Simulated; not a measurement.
**Ca3Zr: a trial structure relaxed**

Aim: relax Ca3Zr from this start, Cu3Au (L1_2) type (Pm-3m, No. 221), and see where it ends.

Computed with an electronic-structure code (DFT PBE, scalar-relativistic, plane waves, PAW, unless a step's input says otherwise).

### Step 1. The system as given

The structure is cubic, space group Pm-3m (No. 221). Conventional cell: a = 4.620 Å, b = 4.620 Å, c = 4.620 Å, α = 90.00°, β = 90.00°, γ = 90.00°. Ca (site symmetry 4/mmm) has 8 Ca at 3.27 Å and 4 Zr at 3.27 Å as nearest neighbours. Zr (site symmetry m-3m) has 12 Ca at 3.27 Å as nearest neighbours.

As a file:

```xyz
4
Lattice="4.6199 0.0000 0.0000 0.0000 4.6199 0.0000 0.0000 0.0000 4.6199" Properties=species:S:1:pos:R:3 pbc="T T T"
Ca    0.0000    2.3099    2.3099
Ca    2.3099    0.0000    2.3099
Ca    2.3099    2.3099    0.0000
Zr    0.0000    0.0000    0.0000
```

This is candidate A: Cu3Au (L1_2) type (Pm-3m, No. 221).

### Step 2. Probe: one point at the start (candidate A)

File input.yaml:

```yaml
crystal:
  lattice:
    - [4.6198712546, 0.0, 0.0]
    - [0.0, 4.6198712546, 0.0]
    - [0.0, 0.0, 4.6198712546]
  atoms:
    - { symbol: Ca, position: [0.0, 0.5, 0.5] }
    - { symbol: Ca, position: [0.5, 0.0, 0.5] }
    - { symbol: Ca, position: [0.5, 0.5, 0.0] }
    - { symbol: Zr, position: [0.0, 0.0, 0.0] }
basis:
  ecutwfc: 420
kpoints:
  mp_grid: { grid: [4, 4, 4] }
hamiltonian:
  xc: pbe
scf:
  occupations: { method: gaussian, width: 0.1 }
  lower_state_search: "off"
output:
  forces: true
  stress: true
  eigenvalues: true
```

Started as:

```
> dft run input.yaml --threads 1 --pin off --max-ram 2560MiB --backend cpu --events-out ev --progress --plain --runs-dir out
```

The log of the run, cut to the lines that bear on the results:

```text
[...]
SCF converged after 7 iterations
Free energy (F): -9631.332251 eV
[...]
E sigma→0 (E₀):  -9631.317186 eV
Entropy (-TS):   -0.030130 eV (-7.532 meV/atom)
Fermi energy:    10.247162 eV
[...]
--- Forces (eV/Å), atoms counted from 1 ---
  atom   1  Ca     0.00000000    -0.00000000     0.00000000
  atom   2  Ca     0.00000000    -0.00000000    -0.00000000
  atom   3  Ca     0.00000000    -0.00000000     0.00000000
  atom   4  Zr    -0.00000000     0.00000000     0.00000000
[...]
--- Stress (GPa, compression-positive) ---
       14.761109       0.000000       0.000000
       -0.000000      14.761109      -0.000000
        0.000000      -0.000000      14.761109
  P = ⅓ Tr σ = 14.7611 GPa (147.611 kbar)
--- Band table (eV; the first three rows and the last of 10) ---
  k-point 0: bands = ["-38.3497", "-30.1748", "-30.0353", "-30.0353", "-16.4411", "-16.4411", "-16.4411", "-11.5001", "-11.5001", "-11.5001", "-11.1126", "-11.1126", "-11.1126", "-10.9549", "-10.9549", "-10.9549", "5.6043", "8.6121", "8.6121", "9.1635", "9.7842", "9.7842", "9.7842", [...]
[...]
```

Wall time 0.83 s (1 thread of Intel Xeon 6975P-C (Granite Rapids), shared host); peak memory 0.36 GiB.

From the probe: pressure 14.8 GPa, largest force 0.00 eV/Å, gap on this mesh none (metal). Stress or forces are large, so a loose relaxation on a coarse mesh comes first.

### Step 3. A loose first relaxation (candidate A)

Edit input.yaml of step 2 so:

```diff
@@ -23 +23,6 @@
   eigenvalues: true
+relax:
+  adjacent_minimum: "off"
+  f_tol: 0.04
+  max_steps: 70
+  cell: { stress_tol: 0.4 }
```

Started as:

```
> dft run input.yaml --threads 1 --pin off --max-ram 2560MiB --backend cpu --events-out ev --progress --plain --runs-dir out
```

The log of the run:

```text
Warning: RAYON_NUM_THREADS=1 ignored (pool sized by the plan → 1); use --threads N
Engine: dft, x86_64-unknown-linux-gnu
Pseudopotentials: kind: paw
Pseudopotential: Ca, paw, valence charge 10, recommended cutoff 420 eV (normal), Ca.paw
Pseudopotential: Zr, paw, valence charge 12, recommended cutoff 420 eV (normal), Zr.paw
Functional definition: PBE
  parameter kappa = 0.804
  parameter beta = 0.06672455060314922
  exchange = pbe_x(kappa = kappa, mu = beta*pi^2/3)
  correlation = pbe_c(beta = beta)
Crystal: 4 atoms, lattice volume = 98.603 Å³
Basis set: ecut = 420 eV, 1935 PW (Γ), exchange–correlation on 64×64×64 points (8 copies of the dense FFT grid, shifted against one another)
Bands: 26, of which v1, the nominal top of the filled ones, is band 21 counted from 1 (20 counted from 0)
Symmetry: 48 space group operations
Space group: Pm-3m (ITA 221), of the structure as read, at distance tolerance 4.6e-5 Å
k-points: 10 of 64
Non-local potential: Ca, projectors of the file, l = 0: 3, l = 1: 2, l = 2: 2
Non-local potential: Zr, projectors of the file, l = 0: 3, l = 1: 2, l = 2: 2, l = 3: 2
PAW form: soft (Blöchl's): semilocal exchange-correlation on the pseudo side does not see the compensation charge
PAW one-centre angular grid: Ca, 110 points (default); XC on 64 Gauss nodes
PAW one-centre angular grid: Zr, 590 points (default); XC on 64 Gauss nodes
Initial density: superposition of atomic densities (neutral atoms: chi_scale 0, normalization atom), corrected by the library's trained network
Initial wavefunctions: pseudopotential atomic-orbital guess
Functional: x = pbe(κ = 0.804, μ = 0.2195149727645171), c = pbe(β = 0.06672455060314922)
SCF iter   1: F=—  HF=-9631.334978 eV  |F-HF|=—  |Δ(HF+E_count)|=         —  Δρ=2.92e-3  dr2=1.08e-2  ethr=1.77e-3  ⟨swp⟩=5.9  Hψ=1248  notcnv=0
preconditioner: auto → Resta (q_TF=auto, 2.367 Å⁻¹)  ε∞=28.5  [insulator: Δε(μ)=0.141 eV  Ē_g=2.254 eV  σ=0.100 eV  W_gap=0.68  n_scr=26 (ndim 8)  ℏωp=11.8 eV  f_vac=0.000  D(μ)=6.24/eV (n_scr^D=80)  ε∞_Penn≈28.5]
SCF iter   2: F=—  HF=-9631.333305 eV  |F-HF|=—  |Δ(HF+E_count)|=   1.67e-3  Δρ=1.84e-3  dr2=4.85e-3  ethr=2.57e-5  ⟨swp⟩=1.3  Hψ=344  notcnv=0
SCF iter   3: F=—  HF=-9631.332330 eV  |F-HF|=—  |Δ(HF+E_count)|=   9.74e-4  Δρ=2.41e-4  dr2=6.88e-5  ethr=1.15e-5  ⟨swp⟩=2.0  Hψ=295  notcnv=0
SCF iter   4: F=—  HF=-9631.332251 eV  |F-HF|=—  |Δ(HF+E_count)|=   7.89e-5  Δρ=8.90e-5  dr2=1.30e-5  ethr=1.64e-7  ⟨swp⟩=2.0  Hψ=451  notcnv=0
SCF iter   5: F=—  HF=-9631.332251 eV  |F-HF|=—  |Δ(HF+E_count)|=   2.36e-7  Δρ=4.49e-5  dr2=3.88e-6  ethr=3.09e-8  ⟨swp⟩=2.0  Hψ=319  notcnv=0
SCF iter   6: F=—  HF=-9631.332251 eV  |F-HF|=—  |Δ(HF+E_count)|=   4.68e-7  Δρ=1.20e-5  dr2=2.23e-7  ethr=9.24e-9  ⟨swp⟩=2.0  Hψ=294  notcnv=0
SCF iter   7: F=-9631.332251 eV  HF=-9631.332251 eV  |F-HF|=3.58e-9  |Δ(HF+E_count)|=   3.79e-8  Δρ=3.12e-6  dr2=1.16e-8  ethr=2.38e-10  ⟨swp⟩=4.6  Hψ=825  notcnv=0
SCF 1 converged in 7 iterations: F = -9631.332251 eV  dr2 = 1.16e-8
relax step   1: F+E_penalty+E_count = -9631.33225060 eV  Δ(F+E_penalty+E_count) = +0.000e0 eV  max|allowed force component| = 3.129e-29 eV/Å  Δτ_max = 0.0000 Å  P = +14.761 GPa  Ω = 98.603 Å³  (7 SCF iters, dr2 threshold 1.00e-7 eV, accepted)
Crystal: 4 atoms, lattice volume = 113.738 Å³
Basis set: ecut = 420 eV, 2205 PW (Γ), exchange–correlation on 64×64×64 points (8 copies of the dense FFT grid, shifted against one another)
Initial density: handed on by an earlier stage of this run
Initial wavefunctions: those handed on with the density
iter 1 solved again at ethr=7.61e-5 eV; its pass at ethr=3.10e-3 eV (dr2=3.20e-2 eV) is discarded
SCF iter   1: F=—  HF=-9632.307905 eV  |F-HF|=—  |Δ(HF+E_count)|=         —  Δρ=3.45e-3  dr2=3.32e-2  ethr=7.61e-5  ⟨swp⟩=1.1  Hψ=1368  notcnv=0
preconditioner: auto → Resta (q_TF=auto, 2.311 Å⁻¹)  ε∞=28.6  [insulator: Δε(μ)=0.144 eV  Ē_g=2.096 eV  σ=0.100 eV  W_gap=0.63  n_scr=26 (ndim 8)  ℏωp=11.0 eV  f_vac=0.000  D(μ)=5.44/eV (n_scr^D=56)  ε∞_Penn≈28.6]
SCF iter   2: F=—  HF=-9632.303029 eV  |F-HF|=—  |Δ(HF+E_count)|=   4.88e-3  Δρ=1.20e-3  dr2=1.04e-3  ethr=7.61e-5  ⟨swp⟩=2.0  Hψ=302  notcnv=0
SCF iter   3: F=—  HF=-9632.303470 eV  |F-HF|=—  |Δ(HF+E_count)|=   4.41e-4  Δρ=7.07e-4  dr2=4.35e-4  ethr=2.47e-6  ⟨swp⟩=1.1  Hψ=261  notcnv=0
SCF iter   4: F=—  HF=-9632.303706 eV  |F-HF|=—  |Δ(HF+E_count)|=   2.36e-4  Δρ=9.90e-5  dr2=1.53e-5  ethr=1.04e-6  ⟨swp⟩=2.0  Hψ=451  notcnv=0
SCF iter   5: F=—  HF=-9632.303705 eV  |F-HF|=—  |Δ(HF+E_count)|=   1.32e-6  Δρ=2.08e-5  dr2=4.34e-7  ethr=3.64e-8  ⟨swp⟩=2.1  Hψ=462  notcnv=0
SCF iter   6: F=-9632.303705 eV  HF=-9632.303705 eV  |F-HF|=8.67e-9  |Δ(HF+E_count)|=   2.93e-8  Δρ=4.68e-6  dr2=3.29e-8  ethr=9.52e-10  ⟨swp⟩=4.6  Hψ=875  notcnv=0
SCF 2 converged in 6 iterations: F = -9632.303705 eV  dr2 = 3.29e-8
relax step   2: F+E_penalty+E_count = -9632.30370482 eV  Δ(F+E_penalty+E_count) = -9.715e-1 eV  max|allowed force component| = 3.172e-30 eV/Å  Δτ_max = 0.0000 Å  P = +6.523 GPa  Ω = 113.738 Å³  energy of the carried Pulay correction = -7.402e-4 eV  (6 SCF iters, dr2 threshold 4.00e-7 eV, accepted)
Crystal: 4 atoms, lattice volume = 129.406 Å³
Basis set: ecut = 420 eV, 2517 PW (Γ), exchange–correlation on 64×64×64 points (8 copies of the dense FFT grid, shifted against one another)
iter 1 solved again at ethr=1.03e-4 eV; its pass at ethr=3.10e-3 eV (dr2=4.34e-2 eV) is discarded
SCF iter   1: F=—  HF=-9632.678152 eV  |F-HF|=—  |Δ(HF+E_count)|=         —  Δρ=3.38e-3  dr2=4.56e-2  ethr=1.03e-4  ⟨swp⟩=1.1  Hψ=1406  notcnv=0
preconditioner: auto → Kerker (q_TF=auto, 2.262 Å⁻¹)  [metal: Δε(μ)=0.087 eV  Ē_g=1.954 eV  σ=0.100 eV  W_gap=0.44  n_scr=26 (ndim 8)  ℏωp=10.3 eV  f_vac=0.000  D(μ)=8.64/eV (n_scr^D=80)]
SCF iter   2: F=—  HF=-9632.672001 eV  |F-HF|=—  |Δ(HF+E_count)|=   6.15e-3  Δρ=1.14e-3  dr2=1.75e-3  ethr=1.03e-4  ⟨swp⟩=2.0  Hψ=301  notcnv=0
SCF iter   3: F=—  HF=-9632.672265 eV  |F-HF|=—  |Δ(HF+E_count)|=   2.64e-4  Δρ=7.45e-4  dr2=7.83e-4  ethr=4.17e-6  ⟨swp⟩=1.1  Hψ=261  notcnv=0
SCF iter   4: F=—  HF=-9632.672375 eV  |F-HF|=—  |Δ(HF+E_count)|=   1.10e-4  Δρ=9.23e-5  dr2=1.88e-5  ethr=1.86e-6  ⟨swp⟩=2.9  Hψ=474  notcnv=0
SCF iter   5: F=—  HF=-9632.672900 eV  |F-HF|=—  |Δ(HF+E_count)|=   5.24e-4  Δρ=2.55e-5  dr2=2.26e-6  ethr=4.48e-8  ⟨swp⟩=2.0  Hψ=473  notcnv=0
SCF iter   6: F=-9632.672899 eV  HF=-9632.672899 eV  |F-HF|=3.97e-8  |Δ(HF+E_count)|=   2.26e-7  Δρ=5.97e-6  dr2=9.43e-8  ethr=9.52e-10  ⟨swp⟩=5.6  Hψ=987  notcnv=0
SCF 3 converged in 6 iterations: F = -9632.672899 eV  dr2 = 9.43e-8
relax step   3: F+E_penalty+E_count = -9632.67289943 eV  Δ(F+E_penalty+E_count) = -3.692e-1 eV  max|allowed force component| = 1.374e-29 eV/Å  Δτ_max = 0.0000 Å  P = +1.509 GPa  Ω = 129.406 Å³  energy of the carried Pulay correction = -1.404e-3 eV  (6 SCF iters, dr2 threshold 4.00e-7 eV, accepted)
Crystal: 4 atoms, lattice volume = 134.995 Å³
Basis set: ecut = 420 eV, 2601 PW (Γ), exchange–correlation on 64×64×64 points (8 copies of the dense FFT grid, shifted against one another)
iter 1 solved again at ethr=1.05e-5 eV; its pass at ethr=3.10e-3 eV (dr2=4.41e-3 eV) is discarded
SCF iter   1: F=—  HF=-9632.703084 eV  |F-HF|=—  |Δ(HF+E_count)|=         —  Δρ=1.05e-3  dr2=4.76e-3  ethr=1.05e-5  ⟨swp⟩=1.5  Hψ=1394  notcnv=0
preconditioner: auto → Kerker (q_TF=auto, 2.246 Å⁻¹)  [metal: Δε(μ)=0.050 eV  Ē_g=1.915 eV  σ=0.100 eV  W_gap=0.27  n_scr=26 (ndim 8)  ℏωp=10.1 eV  f_vac=0.000  D(μ)=10.34/eV (n_scr^D=122)]
SCF iter   2: F=—  HF=-9632.702467 eV  |F-HF|=—  |Δ(HF+E_count)|=   6.17e-4  Δρ=4.44e-4  dr2=3.56e-4  ethr=1.05e-5  ⟨swp⟩=2.0  Hψ=303  notcnv=0
SCF iter   3: F=—  HF=-9632.703227 eV  |F-HF|=—  |Δ(HF+E_count)|=   7.60e-4  Δρ=2.87e-4  dr2=1.39e-4  ethr=8.46e-7  ⟨swp⟩=1.0  Hψ=260  notcnv=0
SCF iter   4: F=—  HF=-9632.703219 eV  |F-HF|=—  |Δ(HF+E_count)|=   7.83e-6  Δρ=3.31e-5  dr2=2.46e-6  ethr=3.31e-7  ⟨swp⟩=3.0  Hψ=479  notcnv=0
SCF iter   5: F=—  HF=-9632.703219 eV  |F-HF|=—  |Δ(HF+E_count)|=   1.74e-7  Δρ=9.94e-6  dr2=5.03e-7  ethr=9.52e-10  ⟨swp⟩=6.4  Hψ=1136  notcnv=0
SCF iter   6: F=-9632.703219 eV  HF=-9632.703219 eV  |F-HF|=7.64e-9  |Δ(HF+E_count)|=   5.12e-8  Δρ=2.11e-6  dr2=1.55e-8  ethr=9.52e-10  ⟨swp⟩=4.1  Hψ=739  notcnv=0
SCF 4 converged in 6 iterations: F = -9632.703219 eV  dr2 = 1.55e-8
relax step   4: F+E_penalty+E_count = -9632.70321883 eV  Δ(F+E_penalty+E_count) = -3.032e-2 eV  max|allowed force component| = 4.142e-30 eV/Å  Δτ_max = 0.0000 Å  P = +0.276 GPa  Ω = 134.995 Å³  energy of the carried Pulay correction = -1.619e-3 eV  (6 SCF iters, dr2 threshold 4.00e-7 eV, accepted)
Basis set: ecut = 420 eV, 2601 PW (Γ), exchange–correlation on 72×72×72 points (8 copies of the dense FFT grid, shifted against one another)
Initial wavefunctions: pseudopotential atomic-orbital guess (no wavefunctions were taken with the density)
iter 1 solved again at ethr=1.19e-7 eV; its pass at ethr=3.10e-3 eV (dr2=4.99e-5 eV) is discarded
SCF iter   1: F=—  HF=-9632.709297 eV  |F-HF|=—  |Δ(HF+E_count)|=         —  Δρ=2.33e-4  dr2=9.73e-6  ethr=1.19e-7  ⟨swp⟩=3.1  Hψ=2101  notcnv=0
preconditioner: auto → Kerker (q_TF=auto, 2.246 Å⁻¹)  [metal: Δε(μ)=0.043 eV  Ē_g=1.917 eV  σ=0.100 eV  W_gap=0.23  n_scr=26 (ndim 8)  ℏωp=10.1 eV  f_vac=0.000  D(μ)=10.27/eV (n_scr^D=122)]
SCF iter   2: F=—  HF=-9632.709290 eV  |F-HF|=—  |Δ(HF+E_count)|=   6.92e-6  Δρ=1.21e-4  dr2=1.96e-6  ethr=2.32e-8  ⟨swp⟩=2.6  Hψ=439  notcnv=0
SCF iter   3: F=—  HF=-9632.709302 eV  |F-HF|=—  |Δ(HF+E_count)|=   1.26e-5  Δρ=1.84e-5  dr2=3.24e-7  ethr=4.66e-9  ⟨swp⟩=2.9  Hψ=477  notcnv=0
SCF iter   4: F=—  HF=-9632.709303 eV  |F-HF|=—  |Δ(HF+E_count)|=   1.22e-7  Δρ=2.75e-6  dr2=6.34e-9  ethr=7.71e-10  ⟨swp⟩=2.0  Hψ=308  notcnv=0
SCF iter   5: F=-9632.709303 eV  HF=-9632.709303 eV  |F-HF|=1.82e-12  |Δ(HF+E_count)|=   1.20e-9  Δρ=4.94e-7  dr2=3.29e-10  ethr=6.10e-12  ⟨swp⟩=4.0  Hψ=780  notcnv=0
SCF 5 converged in 5 iterations: F = -9632.709303 eV  dr2 = 3.29e-10
relax step   5: F+E_penalty+E_count = -9632.70930250 eV  Δ(F+E_penalty+E_count) = -6.084e-3 eV  max|allowed force component| = 5.214e-30 eV/Å  Δτ_max = 0.0000 Å  P = +0.358 GPa  Ω = 134.995 Å³  stress off target by 3.58e-1 GPa  SCF on the basis re-selected at this cell (its energy is not comparable with the rows above)  (5 SCF iters)
basis re-selected at this cell: Δ(F+E_penalty+E_count) = -6.084e-3 eV, ΔP = +0.083 GPa vs the last step (what re-selecting the basis moved, of the pressure what is left beyond the Pulay correction that the steps carried, after the strain that the cell walked since its last selection, with what the two solves' SCF thresholds leave and, on support functions, any second-order correction that the steps lacked; it is no measure of the basis error at this ecutwfc). The dense FFT grid was sized anew with the basis: this SCF ran on 36×36×36 points, the steps before it on 32×32×32, so part of this shift can come from that change (see relax.cell in the input reference). This SCF's stress stands 3.58e-1 GPa from its target on what of the cell is left free (relax.cell.stress_tol is 4.00e-1 GPa) and its largest allowed force component is 5.21e-30 eV/Å (relax.f_tol is 4.00e-2 eV/Å): within both
SCF converged after 5 iterations
Free energy (F): -9632.709303 eV
Harris-Foulkes:  -9632.709303 eV  (|F-HF|=1.82e-12)
Internal energy: -9632.657945 eV  (E = F + TS)
E sigma→0 (E₀):  -9632.683624 eV
Entropy (-TS):   -0.051357 eV (-12.839 meV/atom)
Fermi energy:    7.069520 eV
--- Per-component energies (eV) ---
  E_band       = -625.105390
  E_kinetic    = 1160.908629
  E_local      = -3156.912418  (includes V_loc(G=0)·N_el)
  E_nonlocal   = 273.811995
  E_hartree    = 1035.008014
  E_xc         = -568.773846
  E_vxc        = -698.342629  (∫ρ·V_xc dr)
  E_paw        = -5529.409861  (= ΣΔE_a)
  E_vpaw       = -274.587017  (= ΣTr[D̂ρ^β])
  E_aug_tail   = 0.000006  (compensation charges beyond the density's cutoff)
  E_ewald      = -2847.290464
  E_smearing   = -0.051357  (= −TS)
  E_closure    = -0.000000  (closes the sum)
  Σ components = -9632.709303   (vs F -9632.709303, Δ=0.00e0)
--- Forces (eV/Å), atoms counted from 1 ---
  atom   1  Ca    -0.00000000     0.00000000     0.00000000
  atom   2  Ca     0.00000000     0.00000000     0.00000000
  atom   3  Ca     0.00000000    -0.00000000     0.00000000
  atom   4  Zr    -0.00000000    -0.00000000     0.00000000
  max |Σ_I F_I| component: 8.94e-30 eV/Å
--- Stress (GPa, compression-positive) ---
        0.358319       0.000000      -0.000000
        0.000000       0.358319       0.000000
       -0.000000       0.000000       0.358319
  P = ⅓ Tr σ = 0.3583 GPa (3.583 kbar)
--- Band table (eV; the first three rows and the last of 10) ---
  k-point 0: bands = ["-42.3537", "-34.1261", "-34.0884", "-34.0884", "-20.3486", "-20.3486", "-20.3486", "-15.2541", "-15.2541", "-15.2541", "-15.0855", "-15.0855", "-15.0855", "-15.0434", "-15.0434", "-15.0434", "2.7039", "5.9526", "5.9526", "6.3804", "6.8971", "6.8971", "6.8971", "8.7169", "8.7169", "8.7169"]
  k-point 1: bands = ["-42.3537", "-34.1213", "-34.0932", "-34.0884", "-20.3491", "-20.3483", "-20.3483", "-15.2400", "-15.2400", "-15.2292", "-15.0916", "-15.0916", "-15.0875", "-15.0749", "-15.0526", "-15.0526", "3.1343", "5.6276", "6.1978", "6.6158", "6.9930", "6.9930", "7.0656", "8.3976", "8.3976", "8.4205"]
  k-point 2: bands = ["-42.3537", "-34.1136", "-34.1009", "-34.0883", "-20.3496", "-20.3480", "-20.3480", "-15.2227", "-15.2227", "-15.1840", "-15.1266", "-15.1025", "-15.1025", "-15.0895", "-15.0602", "-15.0602", "4.1507", "4.4628", "6.4964", "7.1267", "7.1267", "7.2990", "7.3112", "8.0935", "8.0935", "8.1339"]
  k-point 9: bands = ["-42.3536", "-34.1008", "-34.1008", "-34.1008", "-20.3512", "-20.3512", "-20.3512", "-15.3604", "-15.1917", "-15.1917", "-15.1917", "-15.0929", "-15.0929", "-15.0173", "-15.0173", "-15.0173", "5.7306", "5.7333", "5.7333", "5.7333", "7.2958", "7.3583", "7.3583", "7.3583", "8.1093", "8.1093"]
--- Relaxed structure (4 steps of the walk, 4 accepted, 1 SCFs on fresh bases) ---
  F+E_penalty+E_count = -9632.70930250 eV   max|allowed force component| = 5.214e-30 eV/Å   (the final SCF, on the basis selected at the relaxed cell)
  cell:  # Å, volume = 134.9945 Å³
    - [5.12985864830391, -5.400628552385873e-33, 2.5679065925163143e-34]
    - [-4.373465915379347e-33, 5.12985864830391, 0.0]
    - [2.5679065925163143e-34, 0.0, 5.129858648303909]
  atoms:
    - { symbol: Ca, position: [-3.2568716444866866e-36, 0.5, 0.5000000000000001] }
    - { symbol: Ca, position: [0.5, 7.599367170609674e-36, 0.5000000000000001] }
    - { symbol: Ca, position: [0.5, 0.5, -6.296618512762209e-36] }
    - { symbol: Zr, position: [-4.407632958930606e-35, -2.822622091918366e-36, 1.519873434106517e-36] }
```

Wall time 4.8 s (1 thread of Intel Xeon 6975P-C (Granite Rapids), shared host); peak memory 0.42 GiB.

Relaxation path:

| step | E - E(step 1) (eV/cell) | largest force component (eV/Å) | pressure (GPa) | volume (Å³) |
| --- | --- | --- | --- | --- |
| 1 | 0.0000 | 0.0000 | 14.76 | 98.60 |
| 2 | -0.9715 | 0.0000 | 6.52 | 113.74 |
| 3 | -1.3406 | 0.0000 | 1.51 | 129.41 |
| 4 | -1.3710 | 0.0000 | 0.28 | 134.99 |
| 5 | -1.3771 | 0.0000 | 0.36 | 134.99 |

Step 1 is the start. Step 5 repeats the geometry before it on a plane-wave basis chosen anew for that cell, so its energy need not be comparable with the rows above.

|  | before | after | change |
| --- | --- | --- | --- |
| a (Å) | 4.620 | 5.130 | +11.0 % |
| b (Å) | 4.620 | 5.130 | +11.0 % |
| c (Å) | 4.620 | 5.130 | +11.0 % |
| volume (Å³/atom) | 24.65 | 33.75 | +36.9 % |
| shortest distance (Å) | 3.267 | 3.627 | +11.0 % |
| space group (0.01 Å) | Pm-3m | Pm-3m | same |

The run keeps the 48 symmetry operations of the start, so it could not have lowered the symmetry.

(Part 1 of 3 ends here.)
